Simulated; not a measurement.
# H6Os: what a guessed cell relaxes into, part 4 of 4

Where does this trial cell of H6Os go when cell and atoms are let free?

DFT PBE, scalar-relativistic, plane waves, PAW. Earlier steps stand in the parts before.

## Step 5: Full relaxation

The end of the coarse run is made exact in the group found at a tolerance of 0.06 Å and reduced to its primitive cell.

Contents of input.yaml:

```yaml
crystal:
  lattice:
    - [3.8381267361, 0.0, 0.0]
    - [0.0, 3.8381267361, 0.0]
    - [0.0, 0.0, 2.5621163444]
  atoms:
    - { symbol: H, position: [0.3197691125, 0.3197691125, 0.5] }
    - { symbol: H, position: [0.6802308875, 0.6802308875, 0.5] }
    - { symbol: H, position: [0.6802308875, 0.3197691125, 0.5] }
    - { symbol: H, position: [0.3197691125, 0.6802308875, 0.5] }
    - { symbol: H, position: [0.0, 0.5, 0.0] }
    - { symbol: H, position: [0.5, 0.0, 0.0] }
    - { symbol: Os, position: [0.0, 0.0, 0.5] }
basis:
  ecutwfc: 420
kpoints:
  mp_grid: { grid: [10, 10, 14] }
hamiltonian:
  xc: pbe
scf:
  occupations: { method: gaussian, width: 0.1 }
output:
  forces: true
  stress: true
  eigenvalues: true
  write_density: true
  write_potential: true
  elf: true
  volumetric_format: npy
relax:
  adjacent_minimum: "off"
  f_tol: 0.01
  max_steps: 80
  cell: { stress_tol: 0.05 }
```

The run is started by

```bash
dft run input.yaml --threads 1 --pin off --max-ram 2048MiB --backend cpu --events-out ev --progress --plain --runs-dir out
```

What it wrote:

```text
Warning: RAYON_NUM_THREADS=1 ignored (pool sized by the plan → 1); use --threads N
Engine: dft, x86_64-unknown-linux-gnu
Pseudopotentials: kind: paw
Pseudopotential: H, paw, valence charge 1, recommended cutoff 420 eV (normal), H.paw
Pseudopotential: Os, paw, valence charge 16, recommended cutoff 420 eV (normal), Os.paw
Functional definition: PBE
  parameter kappa = 0.804
  parameter beta = 0.06672455060314922
  exchange = pbe_x(kappa = kappa, mu = beta*pi^2/3)
  correlation = pbe_c(beta = beta)
Crystal: 7 atoms, lattice volume = 37.743 Å³
Basis set: ecut = 420 eV, 761 PW (Γ), exchange–correlation on 54×54×36 points (8 copies of the dense FFT grid, shifted against one another)
Bands: 18, of which v1, the nominal top of the filled ones, is band 11 counted from 1 (10 counted from 0)
Symmetry: 16 space group operations
Space group: P4/mmm (ITA 123), of the structure as read, at distance tolerance 3.4e-5 Å
k-points: 168 of 1400
Non-local potential: H, projectors of the file, l = 0: 2, l = 1: 1
Non-local potential: Os, projectors of the file, l = 0: 3, l = 1: 2, l = 2: 2, l = 3: 1
PAW form: soft (Blöchl's): semilocal exchange-correlation on the pseudo side does not see the compensation charge
PAW one-centre angular grid: H, 110 points (default); XC on 64 Gauss nodes
PAW one-centre angular grid: Os, 590 points (default); XC on 64 Gauss nodes
Initial density: superposition of atomic densities (neutral atoms: chi_scale 0, normalization atom), corrected by the library's trained network
Initial wavefunctions: pseudopotential atomic-orbital guess
Functional: x = pbe(κ = 0.804, μ = 0.2195149727645171), c = pbe(β = 0.06672455060314922)
SCF iter   1: F=—  HF=-11473.787645 eV  |F-HF|=—  |Δ(HF+E_count)|=         —  Δρ=1.24e-2  dr2=5.08e-2  ethr=1.77e-3  ⟨swp⟩=4.9  Hψ=13413  notcnv=0  defer=57
preconditioner: auto → Kerker (q_TF=auto, 2.494 Å⁻¹)  [metal: Δε(μ)=0.018 eV  Ē_g=11.047 eV  σ=0.100 eV  W_gap=0.10  n_scr=10 (ndim 8)  ℏωp=22.6 eV  f_vac=0.000  D(μ)=1.49/eV (n_scr^D=10)]
SCF iter   2: F=—  HF=-11473.784921 eV  |F-HF|=—  |Δ(HF+E_count)|=   2.72e-3  Δρ=6.74e-3  dr2=1.67e-2  ethr=2.31e-4  ⟨swp⟩=1.0  Hψ=4368  notcnv=0  defer=69
SCF iter   3: F=—  HF=-11473.783150 eV  |F-HF|=—  |Δ(HF+E_count)|=   1.77e-3  Δρ=6.86e-4  dr2=1.35e-4  ethr=7.58e-5  ⟨swp⟩=1.2  Hψ=2746  notcnv=0  defer=69
SCF iter   4: F=—  HF=-11473.783174 eV  |F-HF|=—  |Δ(HF+E_count)|=   2.45e-5  Δρ=1.17e-4  dr2=4.84e-6  ethr=6.14e-7  ⟨swp⟩=2.2  Hψ=3857  notcnv=0  defer=69
SCF iter   5: F=—  HF=-11473.783163 eV  |F-HF|=—  |Δ(HF+E_count)|=   1.15e-5  Δρ=3.05e-5  dr2=6.03e-7  ethr=2.20e-8  ⟨swp⟩=2.3  Hψ=3619  notcnv=0  defer=69
SCF iter   6: F=-11473.783163 eV  HF=-11473.783163 eV  |F-HF|=9.64e-9  |Δ(HF+E_count)|=   2.22e-7  Δρ=9.55e-6  dr2=7.25e-8  ethr=4.55e-10  ⟨swp⟩=11.4  Hψ=18272  notcnv=0
SCF 1 converged in 6 iterations: F = -11473.783163 eV  dr2 = 7.25e-8
relax step   1: F+E_penalty+E_count = -11473.78316286 eV  Δ(F+E_penalty+E_count) = +0.000e0 eV  max|allowed force component| = 7.386e-2 eV/Å  Δτ_max = 0.0000 Å  P = -0.053 GPa  Ω = 37.743 Å³  (6 SCF iters, dr2 threshold 1.00e-7 eV, accepted)
Crystal: 7 atoms, lattice volume = 36.641 Å³
Basis set: ecut = 420 eV, 737 PW (Γ), exchange–correlation on 54×54×36 points (8 copies of the dense FFT grid, shifted against one another)
Initial density: handed on by an earlier stage of this run
Initial wavefunctions: those handed on with the density
iter 1 solved again at ethr=7.50e-5 eV; its pass at ethr=3.10e-3 eV (dr2=1.65e-2 eV) is discarded
SCF iter   1: F=—  HF=-11473.785740 eV  |F-HF|=—  |Δ(HF+E_count)|=         —  Δρ=6.89e-3  dr2=1.65e-2  ethr=7.50e-5  ⟨swp⟩=1.5  Hψ=18923  notcnv=0
preconditioner: auto → Kerker (q_TF=auto, 2.506 Å⁻¹)  [metal: Δε(μ)=0.033 eV  Ē_g=11.244 eV  σ=0.100 eV  W_gap=0.18  n_scr=10 (ndim 8)  ℏωp=23.0 eV  f_vac=0.000  D(μ)=1.08/eV (n_scr^D=4)]
SCF iter   2: F=—  HF=-11473.784375 eV  |F-HF|=—  |Δ(HF+E_count)|=   1.37e-3  Δρ=4.33e-3  dr2=6.92e-3  ethr=7.48e-5  ⟨swp⟩=1.0  Hψ=3024  notcnv=0
SCF iter   3: F=—  HF=-11473.783412 eV  |F-HF|=—  |Δ(HF+E_count)|=   9.63e-4  Δρ=3.57e-4  dr2=1.79e-5  ethr=3.15e-5  ⟨swp⟩=1.0  Hψ=3041  notcnv=0
SCF iter   4: F=—  HF=-11473.783418 eV  |F-HF|=—  |Δ(HF+E_count)|=   5.81e-6  Δρ=6.72e-5  dr2=1.35e-6  ethr=8.14e-8  ⟨swp⟩=2.0  Hψ=4185  notcnv=0
iter 5 did not close the SCF: its close was put off for the readings that it lacked (scf_convergence_deferred on its scf_iter line)
SCF iter   5: F=-11473.783420 eV  HF=-11473.783420 eV  |F-HF|=1.13e-8  |Δ(HF+E_count)|=   2.42e-6  Δρ=1.42e-5  dr2=1.28e-7  ethr=6.13e-9  ⟨swp⟩=2.0  Hψ=4061  notcnv=0
SCF iter   6: F=-11473.783420 eV  HF=-11473.783420 eV  |F-HF|=1.85e-9  |Δ(HF+E_count)|=   6.16e-8  Δρ=4.70e-6  dr2=1.18e-8  ethr=5.83e-10  ⟨swp⟩=5.6  Hψ=14618  notcnv=0
the search or the solves at the SCF's close seem to have found levels that the self-consistency loop had missed (the run counts 2). By its estimate they hold under 1e-12 electrons; where the run keeps them, the occupations were computed again with them
SCF 2 converged in 6 iterations: F = -11473.783420 eV  dr2 = 1.18e-8
relax step   2: F+E_penalty+E_count = -11473.78342036 eV  Δ(F+E_penalty+E_count) = -2.575e-4 eV  max|allowed force component| = 1.649e-2 eV/Å  Δτ_max = 0.0375 Å  P = +2.405 GPa  Ω = 36.641 Å³  energy of the carried Pulay correction = +2.078e-3 eV  (6 SCF iters, dr2 threshold 4.32e-7 eV, rejected (line search))
Crystal: 7 atoms, lattice volume = 37.536 Å³
Basis set: ecut = 420 eV, 745 PW (Γ), exchange–correlation on 54×54×36 points (8 copies of the dense FFT grid, shifted against one another)
iter 1 solved again at ethr=1.72e-5 eV; its pass at ethr=3.10e-3 eV (dr2=3.78e-3 eV) is discarded
SCF iter   1: F=—  HF=-11473.788731 eV  |F-HF|=—  |Δ(HF+E_count)|=         —  Δρ=3.48e-3  dr2=4.20e-3  ethr=1.72e-5  ⟨swp⟩=1.2  Hψ=16678  notcnv=0
preconditioner: auto → Kerker (q_TF=auto, 2.496 Å⁻¹)  [metal: Δε(μ)=0.015 eV  Ē_g=11.071 eV  σ=0.100 eV  W_gap=0.09  n_scr=10 (ndim 8)  ℏωp=22.7 eV  f_vac=0.002  D(μ)=1.27/eV (n_scr^D=10)]
SCF iter   2: F=—  HF=-11473.788508 eV  |F-HF|=—  |Δ(HF+E_count)|=   2.23e-4  Δρ=2.21e-3  dr2=1.78e-3  ethr=1.72e-5  ⟨swp⟩=1.0  Hψ=3024  notcnv=0
SCF iter   3: F=—  HF=-11473.788402 eV  |F-HF|=—  |Δ(HF+E_count)|=   1.06e-4  Δρ=2.11e-4  dr2=1.06e-5  ethr=8.11e-6  ⟨swp⟩=1.0  Hψ=3041  notcnv=0
SCF iter   4: F=—  HF=-11473.788404 eV  |F-HF|=—  |Δ(HF+E_count)|=   1.85e-6  Δρ=4.54e-5  dr2=1.22e-6  ethr=4.83e-8  ⟨swp⟩=2.0  Hψ=4081  notcnv=0
SCF iter   5: F=—  HF=-11473.788404 eV  |F-HF|=—  |Δ(HF+E_count)|=   1.35e-7  Δρ=1.48e-5  dr2=1.43e-7  ethr=5.53e-9  ⟨swp⟩=2.0  Hψ=3956  notcnv=0
SCF iter   6: F=—  HF=-11473.788404 eV  |F-HF|=—  |Δ(HF+E_count)|=   4.39e-8  Δρ=3.12e-6  dr2=1.90e-9  ethr=6.51e-10  ⟨swp⟩=2.0  Hψ=3970  notcnv=0
SCF iter   7: F=—  HF=-11473.788404 eV  |F-HF|=—  |Δ(HF+E_count)|=   2.82e-9  Δρ=5.42e-7  dr2=9.16e-11  ethr=8.63e-12  ⟨swp⟩=2.0  Hψ=4122  notcnv=0
SCF iter   8: F=-11473.788404 eV  HF=-11473.788404 eV  |F-HF|=9.09e-12  |Δ(HF+E_count)|=  7.64e-11  Δρ=8.64e-8  dr2=2.41e-12  ethr=1.00e-12  ⟨swp⟩=5.1  Hψ=10449  notcnv=0
SCF 3 converged in 8 iterations: F = -11473.788404 eV  dr2 = 2.41e-12
relax step   3: F+E_penalty+E_count = -11473.78840389 eV  Δ(F+E_penalty+E_count) = -5.241e-3 eV  max|allowed force component| = 1.904e-2 eV/Å  Δτ_max = 0.0225 Å  P = -0.827 GPa  Ω = 37.536 Å³  energy of the carried Pulay correction = +3.860e-4 eV  (8 SCF iters, accepted)
[... 12 lines left out ...]
relax step   4: F+E_penalty+E_count = -11473.78928828 eV  Δ(F+E_penalty+E_count) = -8.844e-4 eV  max|allowed force component| = 9.768e-4 eV/Å  Δτ_max = 0.0005 Å  P = +0.319 GPa  Ω = 37.279 Å³  energy of the carried Pulay correction = +8.676e-4 eV  (6 SCF iters, dr2 threshold 7.00e-7 eV, accepted)
[... 13 lines left out ...]
relax step   5: F+E_penalty+E_count = -11473.78921427 eV  Δ(F+E_penalty+E_count) = +7.401e-5 eV  max|allowed force component| = 6.120e-4 eV/Å  Δτ_max = 0.0009 Å  P = +0.005 GPa  Ω = 37.361 Å³  energy of the carried Pulay correction = +7.124e-4 eV  (6 SCF iters, dr2 threshold 3.03e-7 eV, accepted)
Initial wavefunctions: pseudopotential atomic-orbital guess (no wavefunctions were taken with the density)
iter 1 solved again at ethr=2.76e-8 eV; its pass at ethr=3.10e-3 eV (dr2=6.06e-6 eV) is discarded
SCF iter   1: F=—  HF=-11473.788587 eV  |F-HF|=—  |Δ(HF+E_count)|=         —  Δρ=4.87e-5  dr2=1.13e-7  ethr=2.76e-8  ⟨swp⟩=3.1  Hψ=21443  notcnv=0
preconditioner: auto → Kerker (q_TF=auto, 2.498 Å⁻¹)  [metal: Δε(μ)=0.017 eV  Ē_g=11.108 eV  σ=0.100 eV  W_gap=0.09  n_scr=10 (ndim 8)  ℏωp=22.7 eV  f_vac=0.000  D(μ)=1.25/eV (n_scr^D=10)]
SCF iter   2: F=—  HF=-11473.788572 eV  |F-HF|=—  |Δ(HF+E_count)|=   1.55e-5  Δρ=2.63e-5  dr2=3.18e-8  ethr=5.12e-10  ⟨swp⟩=2.0  Hψ=4089  notcnv=0
SCF iter   3: F=—  HF=-11473.788572 eV  |F-HF|=—  |Δ(HF+E_count)|=   1.53e-7  Δρ=8.75e-7  dr2=1.91e-10  ethr=1.44e-10  ⟨swp⟩=2.0  Hψ=4145  notcnv=0
iter 4 did not close the SCF: its close was put off for the readings that it lacked (scf_convergence_deferred on its scf_iter line)
SCF iter   4: F=-11473.788572 eV  HF=-11473.788572 eV  |F-HF|=7.28e-12  |Δ(HF+E_count)|=  5.09e-11  Δρ=2.94e-7  dr2=2.45e-11  ethr=1.00e-12  ⟨swp⟩=1.2  Hψ=3171  notcnv=0
iter 5 did not close the SCF: its close was put off for the readings that it lacked (scf_convergence_deferred on its scf_iter line)
SCF iter   5: F=-11473.788572 eV  HF=-11473.788572 eV  |F-HF|=9.09e-12  |Δ(HF+E_count)|=  9.09e-12  Δρ=3.51e-8  dr2=5.93e-13  ethr=1.00e-12  ⟨swp⟩=1.0  Hψ=3024  notcnv=0
iter 6 did not close the SCF: its close was put off for the readings that it lacked (scf_convergence_deferred on its scf_iter line)
SCF iter   6: F=-11473.788572 eV  HF=-11473.788572 eV  |F-HF|=0.00e0  |Δ(HF+E_count)|=  3.64e-12  Δρ=4.64e-9  dr2=8.50e-15  ethr=1.00e-12  ⟨swp⟩=1.0  Hψ=3024  notcnv=0
iter 7 did not close the SCF: its close was put off for the readings that it lacked (scf_convergence_deferred on its scf_iter line)
SCF iter   7: F=-11473.788572 eV  HF=-11473.788572 eV  |F-HF|=7.28e-12  |Δ(HF+E_count)|=  5.46e-12  Δρ=1.46e-9  dr2=1.12e-15  ethr=1.00e-12  ⟨swp⟩=1.0  Hψ=3024  notcnv=0
SCF iter   8: F=-11473.788572 eV  HF=-11473.788572 eV  |F-HF|=5.46e-12  |Δ(HF+E_count)|=  3.64e-12  Δρ=4.40e-10  dr2=8.13e-17  ethr=1.00e-12  ⟨swp⟩=1.9  Hψ=7285  notcnv=0
SCF 6 converged in 8 iterations: F = -11473.788572 eV  dr2 = 8.13e-17
relax step   6: F+E_penalty+E_count = -11473.78857203 eV  Δ(F+E_penalty+E_count) = +6.422e-4 eV  max|allowed force component| = 4.696e-4 eV/Å  Δτ_max = 0.0000 Å  P = -0.010 GPa  Ω = 37.361 Å³  stress off target by 2.60e-2 GPa  SCF on the basis re-selected at this cell (its energy is not comparable with the rows above)  (8 SCF iters)
basis re-selected at this cell: Δ(F+E_penalty+E_count) = +6.422e-4 eV, ΔP = -0.015 GPa vs the last step (what re-selecting the basis moved, of the pressure what is left beyond the Pulay correction that the steps carried, after the strain that the cell walked since its last selection, with what the two solves' SCF thresholds leave and, on support functions, any second-order correction that the steps lacked; it is no measure of the basis error at this ecutwfc). This SCF's stress stands 2.60e-2 GPa from its target on what of the cell is left free (relax.cell.stress_tol is 5.00e-2 GPa) and its largest allowed force component is 4.70e-4 eV/Å (relax.f_tol is 1.00e-2 eV/Å): within both
SCF converged after 8 iterations
Free energy (F): -11473.788572 eV
Harris-Foulkes:  -11473.788572 eV  (|F-HF|=5.46e-12)
Internal energy: -11473.782334 eV  (E = F + TS)
E sigma→0 (E₀):  -11473.785453 eV
Entropy (-TS):   -0.006239 eV (-0.891 meV/atom)
Fermi energy:    10.431732 eV
--- Per-component energies (eV) ---
  E_band       = -281.042080
  E_kinetic    = 637.993085
  E_local      = -1685.280609  (includes V_loc(G=0)·N_el)
  E_nonlocal   = 6.372291
  E_hartree    = 661.841723
  E_xc         = -318.318334
  E_vxc        = -351.074156  (∫ρ·V_xc dr)
  E_paw        = -9014.379457  (= ΣΔE_a)
  E_vpaw       = -212.730462  (= ΣTr[D̂ρ^β])
  E_aug_tail   = -0.005676  (compensation charges beyond the density's cutoff)
  E_ewald      = -1762.005357
  E_smearing   = -0.006239  (= −TS)
  E_closure    = 0.000000  (closes the sum)
  Σ components = -11473.788572   (vs F -11473.788572, Δ=0.00e0)
--- Forces (eV/Å), atoms counted from 1 ---
  atom   1  H     -0.00046957    -0.00046957     0.00000000
  atom   2  H      0.00046957     0.00046957     0.00000000
  atom   3  H      0.00046957    -0.00046957     0.00000000
  atom   4  H     -0.00046957     0.00046957     0.00000000
  atom   5  H      0.00000000     0.00000000     0.00000000
  atom   6  H      0.00000000     0.00000000     0.00000000
  atom   7  Os    -0.00000000    -0.00000000     0.00000000
  max |Σ_I F_I| component: 4.34e-19 eV/Å
--- Stress (GPa, compression-positive) ---
       -0.026026       0.000000       0.000000
        0.000000      -0.026026       0.000000
        0.000000       0.000000       0.023330
  P = ⅓ Tr σ = -0.0096 GPa (-0.096 kbar)
--- Band table (eV; the first three rows and the last of 168) ---
  k-point 0: bands = ["-75.7570", "-35.1841", "-35.1841", "-34.8360", "-2.3309", "4.2232", "4.5950", "6.4026", "7.8223", "7.8223", "11.2159", "11.2159", "11.5256", "14.3609", "17.9012", "20.6286", "20.6286", "23.4520"]
  k-point 1: bands = ["-75.7538", "-35.1792", "-35.1792", "-34.8835", "-2.2225", "4.3205", "4.8153", "6.4409", "7.8425", "7.8425", "10.9801", "10.9801", "11.5300", "14.2378", "17.4421", "21.0155", "21.0155", "23.4789"]
  k-point 2: bands = ["-75.7449", "-35.1656", "-35.1656", "-35.0155", "-1.9056", "4.6102", "5.4202", "6.5496", "7.8681", "7.8681", "10.4428", "10.4428", "11.5117", "13.8585", "16.4784", "22.0219", "22.0219", "23.5563"]
  k-point 167: bands = ["-75.6919", "-35.7478", "-35.0957", "-35.0957", "2.1523", "4.1806", "4.1806", "8.0344", "8.0344", "8.1518", "9.9887", "12.6688", "13.3012", "13.3012", "13.9357", "14.4113", "17.5944", "24.4239"]
--- Relaxed structure (5 steps of the walk, 4 accepted, 1 SCFs on fresh bases) ---
  F+E_penalty+E_count = -11473.78857203 eV   max|allowed force component| = 4.696e-4 eV/Å   (the final SCF, on the basis selected at the relaxed cell)
  cell:  # Å, volume = 37.3615 Å³
    - [3.8120215218726257, -4.682806811831789e-34, 0.0]
    - [-4.682806811831789e-34, 3.8120215218726257, 0.0]
    - [0.0, 0.0, 2.5710653613943473]
  atoms:
    - { symbol: H, position: [0.323830169956488, 0.323830169956488, 0.5] }
    - { symbol: H, position: [0.6761698300435119, 0.6761698300435119, 0.5] }
    - { symbol: H, position: [0.6761698300435119, 0.323830169956488, 0.5] }
    - { symbol: H, position: [0.32383016995648806, 0.6761698300435119, 0.5] }
    - { symbol: H, position: [-1.2308149460286345e-19, 0.5, 0.0] }
    - { symbol: H, position: [0.5, 2.017729419719083e-21, 0.0] }
    - { symbol: Os, position: [-1.2308149460286348e-19, 2.0177294197190518e-21, 0.5] }
```

Run time: 77 s. Hardware: 1 thread of Intel Xeon Platinum 8259CL at 2.50GHz (Skylake/Cascade Lake), shared host; peak memory 0.48 GiB.

Relaxation path:

| step | energy from step 1 (eV/cell) | largest force component (eV/Å) | pressure (GPa) | volume (Å³) |
| --- | --- | --- | --- | --- |
| 1 | 0.0000 | 0.0739 | -0.05 | 37.74 |
| 2 | -0.0003 | 0.0165 | 2.41 | 36.64 |
| 3 | -0.0052 | 0.0190 | -0.83 | 37.54 |
| 4 | -0.0061 | 0.0010 | 0.32 | 37.28 |
| 5 | -0.0061 | 0.0006 | 0.01 | 37.36 |
| 6 | -0.0054 | 0.0005 | -0.01 | 37.36 |

Step 1 is the start. Step 6 repeats the geometry before it on a plane-wave basis chosen anew for that cell, so its energy need not be comparable with the rows above. Step 2 was tried and not accepted.

|  | before | after | change |
| --- | --- | --- | --- |
| a (Å) | 3.838 | 3.812 | -0.7 % |
| b (Å) | 3.838 | 3.812 | -0.7 % |
| c (Å) | 2.562 | 2.571 | +0.3 % |
| volume (Å³/atom) | 5.39 | 5.34 | -1.0 % |
| shortest distance (Å) | 1.383 | 1.343 | -2.9 % |
| space group (0.01 Å) | P4/mmm | P4/mmm | same |

Forces and stress were held to the start's 16 operations: a distortion of lower symmetry was not tested.

Density in a lattice plane of the grid's cell (edges 3.81 and 3.81 Å, at 0.500 of the third edge), which holds H and Os.

Ten even steps from ' ' (0.13 e/Å³) to '@' (7.95 e/Å³):
```
@@@@%%**==::                          ::==**%%@@
@@%%##++--..                          ..--++##%%
**++==::....                          ....::==++
::::......                              ......::
..            ..                  ..            
            ........          ........          
              ......          ......            
                                                
                                                
                                                
                                                
                                                
              ......          ......            
            ........          ........          
..            ..                  ..            
::::......                              ......::
**++==::....                          ....::==++
@@%%##++--..                          ..--++##%%
@@@@%%**==::                          ::==**%%@@
@@@@@@##++::..                      ..::++##@@@@
```
Columns run along the first of these edges and rows up along the second, over one cell in 24 and 20 even steps from the bottom left corner. Atoms in the plane (fractional): H at (0.32, 0.32), H at (0.68, 0.68), H at (0.68, 0.32), H at (0.32, 0.68), Os at (1.00, 0.00).

ELF in the same plane.

Ten even steps from '0' (0.08) to '9' (0.99):
```
346664322100000122346664
666543222210001222234566
765432344432123444323456
554323578763236787532345
332246899985358999864223
222358999986468999985322
112368999986468999986321
011247999975357999974211
000124667643234676642100
000012344432123444321000
000124667643234676642100
011247999975357999974211
112368999986468999986321
222358999986468999985322
332246899985358999864223
554323578763236787532345
765432344432123444323456
666543222210001222234566
346664322100000122346664
235665321100000112356653
```
Columns run along the first of these edges and rows up along the second, over one cell in 24 and 20 even steps from the bottom left corner. Atoms in the plane (fractional): H at (0.32, 0.32), H at (0.68, 0.68), H at (0.68, 0.32), H at (0.32, 0.68), Os at (1.00, 0.00).

Both are smooth fields of the valence electrons: close to the nuclei they are not physical.

Outside the cores ELF peaks at 0.99 at H.

## Step 6: Results

What follows sums up all 4 parts. Changes of volume or cell count from the first structure of part 1.

| quantity | value |
| --- | --- |
| symmetry at the end (tolerance 0.05 Å) | space group P4/mmm (No. 123) |
| conventional cell | a = 3.812 Å, b = 3.812 Å, c = 2.571 Å, α = 90.00°, β = 90.00°, γ = 90.00° |
| volume | 5.34 Å³/atom |
| energy over the elements (uncorrected; H, N, O, F and Cl as molecules) | +0.86 eV/atom |
| gap on the mesh | none (metal) |

**Reading.** The space group P4/mmm (No. 123) is kept, and the volume per atom shrinks by 49.1 % from the first guess. The formation energy is positive, so the separate elements lie lower. No finished test with a distortion of lower symmetry is shown, so the end may be a saddle point. Spin-orbit coupling is left out for Os.
